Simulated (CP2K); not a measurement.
**CH3BClF (SMILES CB(F)Cl): GFN2-xTB**

What is the energy change on altering one bond length of CH3BClF at GFN2-xTB? 

The calculation is run with CP2K 2026.2.

1 further run of the same task is left out (set aside as unsound or not needed).

### 1 Starting point

CH3BClF has 7 atoms, charge 0, and is taken as a singlet. SMILES: `CB(F)Cl`. The coordinates come from a GFN2-xTB relaxation.

Bond lengths: C1–B2 1.577 Å, B2–F3 1.325 Å, B2–Cl4 1.712 Å, C1–H5 1.085 Å, C1–H6 1.089 Å, C1–H7 1.089 Å. Angles: C1–B2–F3 119.7°, C1–B2–Cl4 124.2°, F3–B2–Cl4 116.1°, B2–C1–H5 113.4°, B2–C1–H6 110.4°, B2–C1–H7 110.4°, H5–C1–H6 108.2°, H5–C1–H7 108.2°, H6–C1–H7 106.0°.

### 2 The energy at GFN2-xTB

Input file qs.inp:

```
&FORCE_EVAL
  METHOD Quickstep
  &DFT
    CHARGE 0
    MULTIPLICITY 1
    &QS
      METHOD XTB
      EPS_DEFAULT 1.0E-10
      &XTB
        GFN_TYPE TBLITE
        &TBLITE
          METHOD GFN2
        &END TBLITE
        CHECK_ATOMIC_CHARGES F
      &END XTB
    &END QS
    &POISSON
      PERIODIC NONE
      POISSON_SOLVER ANALYTIC
    &END POISSON
    &SCF
      SCF_GUESS ATOMIC
      EPS_SCF 1.0E-07
      MAX_SCF 150
      ADDED_MOS 8
      &DIAGONALIZATION
        ALGORITHM STANDARD
      &END DIAGONALIZATION
      &MIXING
        METHOD DIRECT_P_MIXING
        ALPHA 0.4
      &END MIXING
      &SMEAR ON
        METHOD FERMI_DIRAC
        ELECTRONIC_TEMPERATURE [K] 300
      &END SMEAR
    &END SCF
    &PRINT
      &MOMENTS
        PERIODIC F
        REFERENCE COM
        MAX_MOMENT 1
      &END MOMENTS
      &MO ON
        ENERGIES T
        OCCUPATION_NUMBERS T
        NDIGITS 6
        &EACH
          QS_SCF 0
        &END EACH
        ADD_LAST NUMERIC
      &END MO
      &HIRSHFELD OFF
      &END HIRSHFELD
    &END PRINT
  &END DFT
  &SUBSYS
    &CELL
      ABC [angstrom] 11.9 13.3 11.9
      PERIODIC NONE
    &END CELL
    &COORD
      C      5.757440     7.795385     5.740065
      B      6.005450     6.261665     6.008275
      F      6.918670     5.890075     6.894085
      Cl     5.160290     4.998005     5.220795
      H      4.981330     7.985275     5.005915
      H      5.482770     8.301995     6.664015
      H      6.674010     8.273235     5.397485
    &END COORD
  &END SUBSYS
&END FORCE_EVAL
&GLOBAL
  PROJECT_NAME qs
  RUN_TYPE ENERGY
  PRINT_LEVEL MEDIUM
&END GLOBAL
```

Run with:

```sh
$ OMP_NUM_THREADS=1 cp2k.psmp qs.inp > qs.out
```

The log of the run:

```text
CP2K| version string:                                       CP2K version 2026.2
[...]
 GLOBAL| Method name                                                        CP2K
[...]
 GLOBAL| Run type                                                         ENERGY
[...]
                             - Atoms:                                          7
[...]
                             - Spherical basis functions:                     24
[...]
 Number of electrons:                                                         24
[...]
  *** SCF run converged in    19 steps ***
[...]
  Fermi energy:                                                -0.28123036822150
[...]
 TB_DIPOLE| Moment [Debye]         -0.25500456       2.21892125      -0.29244186
 TB_DIPOLE| Derivative [a.u.]       0.00000000       0.00000000       0.00000000
[...]
 ENERGY| Total FORCE_EVAL ( QS ) energy [hartree]            -14.262802883775437
[...]
```

Wall time 0.44 s (1 thread of Arm Neoverse N1, shared host); peak memory 0.14 GiB.

### 3 The distorted shape at the same level

Input file calc.inp:

```
&FORCE_EVAL
    METHOD QS
    &DFT
        ! Quickstep
        &QS
            METHOD XTB
            EPS_DEFAULT 1.0E-10
            &XTB
                GFN_TYPE TBLITE
                &TBLITE
                    METHOD GFN2
                &END TBLITE
                CHECK_ATOMIC_CHARGES F
            &END XTB
        &END QS
        &POISSON
            PERIODIC NONE
            POISSON_SOLVER ANALYTIC
        &END POISSON
        ! self-consistent field
        &SCF
            SCF_GUESS ATOMIC
            EPS_SCF 1.0E-07
            MAX_SCF 150
            ADDED_MOS 8
            &DIAGONALIZATION
                ALGORITHM STANDARD
            &END DIAGONALIZATION
            &MIXING
                METHOD DIRECT_P_MIXING
                ALPHA 0.4
            &END MIXING
            &SMEAR ON
                METHOD FERMI_DIRAC
                ELECTRONIC_TEMPERATURE [K] 300
            &END SMEAR
        &END SCF
        ! extra output
        &PRINT
            &MOMENTS
                PERIODIC F
                REFERENCE COM
                MAX_MOMENT 1
            &END MOMENTS
            &MO ON
                ENERGIES T
                OCCUPATION_NUMBERS T
                NDIGITS 6
                &EACH
                    QS_SCF 0
                &END EACH
                ADD_LAST NUMERIC
            &END MO
            &HIRSHFELD OFF
            &END HIRSHFELD
        &END PRINT
    &END DFT
    ! atoms, cell and kinds
    &SUBSYS
        ! box in angstrom
        &CELL
            ABC 12.4 13.3 12.3
            PERIODIC NONE
        &END CELL
        &COORD
            C      6.240268     7.795385     6.160305
            B      6.488278     6.261665     6.428515
            F      7.401498     5.890075     7.314325
            Cl     5.643118     4.998005     5.641035
            H      4.998502     8.099206     4.985675
            H      5.965598     8.301995     7.084255
            H      7.156838     8.273235     5.817725
        &END COORD
    &END SUBSYS
&END FORCE_EVAL

&GLOBAL
    PROJECT calc
    RUN_TYPE ENERGY
    PRINT_LEVEL MEDIUM
&END GLOBAL
```

Run with:

```sh
$ OMP_NUM_THREADS=1 cp2k.psmp -i calc.inp > calc.out 2>&1
```

The log of the run:

```text
CP2K| version string:                                       CP2K version 2026.2
[...]
 GLOBAL| Method name                                                        CP2K
[...]
 GLOBAL| Run type                                                         ENERGY
[...]
                             - Atoms:                                          7
[...]
                             - Spherical basis functions:                     24
[...]
 Number of electrons:                                                         24
[...]
  *** SCF run converged in    19 steps ***
[...]
  Fermi energy:                                                -0.29699237411305
[...]
 TB_DIPOLE| Moment [Debye]          0.05745243       1.99121949       0.00624393
 TB_DIPOLE| Derivative [a.u.]       0.00000000       0.00000000       0.00000000
[...]
 ENERGY| Total FORCE_EVAL ( QS ) energy [hartree]            -14.174463296645849
[...]
```

Wall time 0.44 s (1 thread of Arm Neoverse N1, shared host); peak memory 0.14 GiB.

### 4 Summary of results

At GFN2-xTB:

| quantity | value |
| --- | --- |
| first shape: total energy | -14.26280 Eh |
| first shape: dipole moment (from atomic charges alone) | 2.25 D |
| first shape: HOMO energy | -11.74 eV |
| first shape: LUMO energy | -6.76 eV |
| first shape: HOMO–LUMO gap | 4.98 eV |
| distorted shape: total energy | -14.17446 Eh |
| distorted shape: dipole moment (from atomic charges alone) | 1.99 D |
| distorted shape: HOMO energy | -11.77 eV |
| distorted shape: LUMO energy | -7.19 eV |
| distorted shape: HOMO–LUMO gap | 4.59 eV |
| energy change with the C1–H5 bond stretched from 1.085 to 1.736 Å | 2.404 eV |

With the C1–H5 bond stretched from 1.085 to 1.736 Å the energy rises by 2.40 eV (232 kJ/mol). The dipole (first shape) comes from point charges on the atoms alone, without atomic dipoles, so it is partial. The dipole (distorted shape) comes from point charges on the atoms alone, without atomic dipoles, so it is partial.
